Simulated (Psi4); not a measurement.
# C2H3IO (SMILES CC(=O)I) at TPSS/def2-SVP (core potential)

What is the vertical ionisation energy of C2H3IO at TPSS/def2-SVP (core potential)? 

Program for the calculation: Psi4 1.11.

3 further runs of the same task are left out: 3 that didn't finish.

**1. Starting point**

C2H3IO has 7 atoms, charge 0, and is taken as a singlet. SMILES: `CC(=O)I`. The shape is that of a PBE0-D4/def2-TZVP optimisation.

Bond lengths: C1–C2 1.492 Å, C2–O3 1.175 Å, C2–I4 2.199 Å, C1–H5 1.090 Å, C1–H6 1.091 Å, C1–H7 1.091 Å. Angles: C1–C2–O3 128.0°, C1–C2–I4 111.9°, O3–C2–I4 120.1°, C2–C1–H5 109.4°, C2–C1–H6 109.1°, C2–C1–H7 109.2°, H5–C1–H6 110.8°, H5–C1–H7 110.9°, H6–C1–H7 107.4°.

**2. Energy and gradient at TPSS/def2-SVP (core potential)**

The input, c2h3io.xyz:

```xyz
7
C2H3IO
C      0.277370     0.648510     0.166290
C     -0.028820    -0.802950     0.010000
O      0.563400    -1.718600     0.448230
I     -1.828630    -1.133420    -1.209190
H      1.171460     0.766400     0.779250
H      0.422220     1.091970    -0.820090
H     -0.576990     1.148110     0.625510
```

The input, run.py:

```python
import psi4

psi4.set_memory(2200000000)
psi4.set_num_threads(1)
psi4.core.set_output_file('output.dat', False)

with open('c2h3io.xyz') as f:
    atoms = ''.join(f.readlines()[2:])
geom = psi4.geometry('0 1\n' + atoms + 'symmetry c1')

psi4.set_options({
    'basis': 'def2-SVP',
    'puream': True,
    'e_convergence': 1e-09,
    'd_convergence': 1e-08,
    'scf_type': 'pk',
    'dft_radial_points': 99,
    'dft_spherical_points': 590,
})

result = psi4.gradient('tpss', molecule=geom)
print('gradient / Eh bohr^-1')
print(result.np.round(6))
```

Command:

```
python run.py
```

output.dat:

```text
[...]
    !!!  WARNING: ECP capability is in beta. Please check occupations closely.  !!!
[...]
  Running in c1 symmetry.
[...]
  Nuclear repulsion =  172.521789795814897
[...]
  Multiplicity = 1
[...]
  Nalpha       = 24
  Nbeta        = 24
[...]
    Number of basis functions: 83
[...]
   @RKS iter   1:  -450.45103923881840   -2.69924e+00   8.96139e-03 DIIS/ADIIS
[...]
   @RKS iter  12:  -450.74601012962825   -1.42109e-12   6.01742e-09 DIIS
[...]
    Orbital Energies [Eh]
    ---------------------
    Doubly Occupied:
       1A    -18.938492     2A    -10.136451     3A    -10.044529
       4A     -6.638033     5A     -4.697017     6A     -4.684667
       7A     -4.683052     8A     -1.812139     9A     -1.808795
      10A     -1.807594    11A     -1.797261    12A     -1.797223
      13A     -1.024541    14A     -0.728538    15A     -0.644293
      16A     -0.504734    17A     -0.445585    18A     -0.441366
      19A     -0.430198    20A     -0.372545    21A     -0.370301
      22A     -0.251013    23A     -0.240114    24A     -0.231320
[...]
  @RKS Final Energy:  -450.74601012962825
   => Energetics <=
    Nuclear Repulsion Energy =            172.5217897958148967
    One-Electron Energy =               -1068.3740801485225802
    Two-Electron Energy =                 487.7601454556051408
    DFT Exchange-Correlation Energy =     -42.6538652325257459
    Empirical Dispersion Energy =           0.0000000000000000
    VV10 Nonlocal Energy =                  0.0000000000000000
    Total Energy =                       -450.7460101296282460
[...]
 Multipole Moments:
 ------------------------------------------------------------------------------------
     Multipole            Electronic (a.u.)      Nuclear  (a.u.)        Total (a.u.)
 ------------------------------------------------------------------------------------
 L = 1.  Multiply by 2.5417464519 to convert [e a0] to [Debye]
 Dipole X            :        -43.4739210           43.7940681            0.3201471
 Dipole Y            :        -14.2321052           15.2296697            0.9975644
 Dipole Z            :        -29.2154374           29.3973936            0.1819562
 Magnitude           :                                                    1.0633612
[...]
  -Total Gradient:
     Atom            X                  Y                   Z
    ------   -----------------  -----------------  -----------------
       1       -0.000320963158    -0.002038869603    -0.000151237773
       2        0.006796618861    -0.014446164073     0.005158006915
       3       -0.015761274568     0.023152998701    -0.011624702520
       4        0.011235524733     0.002041780238     0.007620572898
       5       -0.006354250551    -0.000871169825    -0.004347645574
       6       -0.001343328798    -0.003722976712     0.006811784767
       7        0.005746204810    -0.004117639223    -0.003467604509
[...]
```

Standard output:

```text
gradient / Eh bohr^-1
[[-0.000321 -0.002039 -0.000151]
 [ 0.006797 -0.014446  0.005158]
 [-0.015761  0.023153 -0.011625]
 [ 0.011236  0.002042  0.007621]
 [-0.006354 -0.000871 -0.004348]
 [-0.001343 -0.003723  0.006812]
 [ 0.005746 -0.004118 -0.003468]]
```

It took 62 s on 1 thread of Intel Xeon Platinum 8259CL at 2.50GHz (Skylake/Cascade Lake), shared host; peak memory 1.3 GiB.

**3. The doublet cation: the energy at UTPSS/def2-SVP (core potential)**

The input, c2h3io.json:

```json
{
  "schema_name": "qcschema_input",
  "schema_version": 1,
  "molecule": {
    "schema_name": "qcschema_molecule",
    "schema_version": 2,
    "symbols": ["C", "C", "O", "I", "H", "H", "H"],
    "geometry": [0.52415334, 1.22550629, 0.31424256, -0.05446191, -1.51735559, 0.01889726, 1.0646717, -3.24768332, 0.84703194, -3.45560988, -2.14185338, -2.28503793, 2.21373857, 1.4482861, 1.47256908, 0.79788016, 2.06352424, -1.5497455, -1.09035308, 2.16961346, 1.18204259],
    "molecular_charge": 1,
    "molecular_multiplicity": 2,
    "fix_symmetry": "c1"
  },
  "driver": "energy",
  "model": {
    "method": "tpss",
    "basis": "def2-SVP"
  },
  "keywords": {
    "reference": "uks",
    "puream": true,
    "e_convergence": 1e-09,
    "d_convergence": 1e-08,
    "scf_type": "pk",
    "dft_radial_points": 99,
    "dft_spherical_points": 590,
    "maxiter": 100,
    "scf_properties": ["QUADRUPOLE", "LOWDIN_CHARGES", "MAYER_INDICES"]
  }
}
```

Command:

```
psi4 --qcschema c2h3io.json -n 1 --memory 2200MB
```

stdout:

```text
[...]
    !!!  WARNING: ECP capability is in beta. Please check occupations closely.  !!!
[...]
  Running in c1 symmetry.
[...]
  Nuclear repulsion =  172.521789890691878
[...]
  Multiplicity = 2
[...]
  Nalpha       = 24
  Nbeta        = 23
[...]
    Number of basis functions: 83
[...]
   @UKS iter   1:  -450.18970721703613   -2.44401e+00   7.77158e-03 DIIS/ADIIS
[...]
   @UKS iter  16:  -450.39345513662334   -1.34150e-11   9.30515e-09 DIIS
[...]
   @S^2 Observed:                7.535774919E-01
[...]
    Orbital Energies [Eh]
    ---------------------
    Alpha Occupied:
       1A    -19.200823     2A    -10.368475     3A    -10.239357
       4A     -6.926977     5A     -4.988877     6A     -4.975958
       7A     -4.966654     8A     -2.104540     9A     -2.102752
      10A     -2.094839    11A     -2.084331    12A     -2.083453
      13A     -1.275243    14A     -0.950477    15A     -0.903728
      16A     -0.729332    17A     -0.678424    18A     -0.657068
      19A     -0.654325    20A     -0.583378    21A     -0.579257
      22A     -0.516522    23A     -0.502333    24A     -0.493806
    Alpha Virtual:
      25A     -0.303811    26A     -0.302650    27A     -0.116451
[...]
  @UKS Final Energy:  -450.39345513662334
   => Energetics <=
    Nuclear Repulsion Energy =            172.5217898906918776
    One-Electron Energy =               -1056.2648990778679945
    Two-Electron Energy =                 475.6824722078611103
    DFT Exchange-Correlation Energy =     -42.3328181573084024
    Empirical Dispersion Energy =           0.0000000000000000
    VV10 Nonlocal Energy =                  0.0000000000000000
    Total Energy =                       -450.3934551366233450
[...]
 Multipole Moments:
 ------------------------------------------------------------------------------------
     Multipole            Electronic (a.u.)      Nuclear  (a.u.)        Total (a.u.)
 ------------------------------------------------------------------------------------
 L = 1.  Multiply by 2.5417464519 to convert [e a0] to [Debye]
 Dipole X            :        -43.1223472           43.7940680            0.6717208
 Dipole Y            :        -14.0403766           15.2296696            1.1892931
 Dipole Z            :        -28.9820745           29.3973935            0.4153190
 Magnitude           :                                                    1.4276263
 L = 2.  Multiply by 1.3450342976 to convert [e a0^2] to [Debye ang]
 Quadrupole XX       :       -268.8846250          244.5210679          -24.3635571
 Quadrupole XY       :        -59.0052186           62.9242286            3.9190100
[...]
```

The result, in JSON:

```text
{
 "driver": "energy",
 "model": {
  "method": "tpss",
  "basis": "def2-SVP"
 },
 "success": true,
 "return_result": -450.39345513662334,
 "properties": {
  "calcinfo_nbasis": 83,
  "calcinfo_nmo": 83,
  "calcinfo_nalpha": 24,
  "calcinfo_nbeta": 23,
  "calcinfo_natom": 7,
  "nuclear_repulsion_energy": 172.52178989069188,
  "return_energy": -450.39345513662334,
  "scf_one_electron_energy": -1056.264899077868,
  "scf_two_electron_energy": 475.6824722078611,
  "scf_xc_energy": -42.3328181573084,
  "scf_dipole_moment": [0.671720816079862, 1.1892930735704113, 0.4153190086691083],
  "scf_total_energy": -450.39345513662334,
  "scf_iterations": 16
 }
}
```

Run time: 99 s. Hardware: 1 thread of Intel Xeon Platinum 8259CL at 2.50GHz (Skylake/Cascade Lake), shared host; peak memory 1.3 GiB.

**4. What came out**

Level: TPSS/def2-SVP (core potential).

| quantity | value |
| --- | --- |
| singlet C2H3IO: total energy | -450.74601 Eh |
| singlet C2H3IO: dipole moment | 2.70 D |
| singlet C2H3IO: HOMO energy | -6.29 eV |
| singlet C2H3IO: LUMO energy | -2.08 eV |
| singlet C2H3IO: HOMO–LUMO gap | 4.21 eV |
| singlet C2H3IO: largest force on an atom | 1.559 eV/Å |
| doublet cation: total energy | -450.39346 Eh |
| doublet cation: HOMO energy (highest over α and β) | -13.17 eV |
| doublet cation: LUMO energy (lowest over α and β) | -12.82 eV |
| doublet cation: ⟨S²⟩ | 0.754 |
| vertical ionisation energy (to the doublet cation) | 9.594 eV |

In words: Removing an electron at fixed nuclei costs 9.59 eV (926 kJ/mol). The largest force (singlet C2H3IO) is 1.56 eV/Å: the shape isn't a stationary point for this species at this level. −ε(HOMO) before ionisation, 6.29 eV, is 3.30 eV below this ionisation energy.
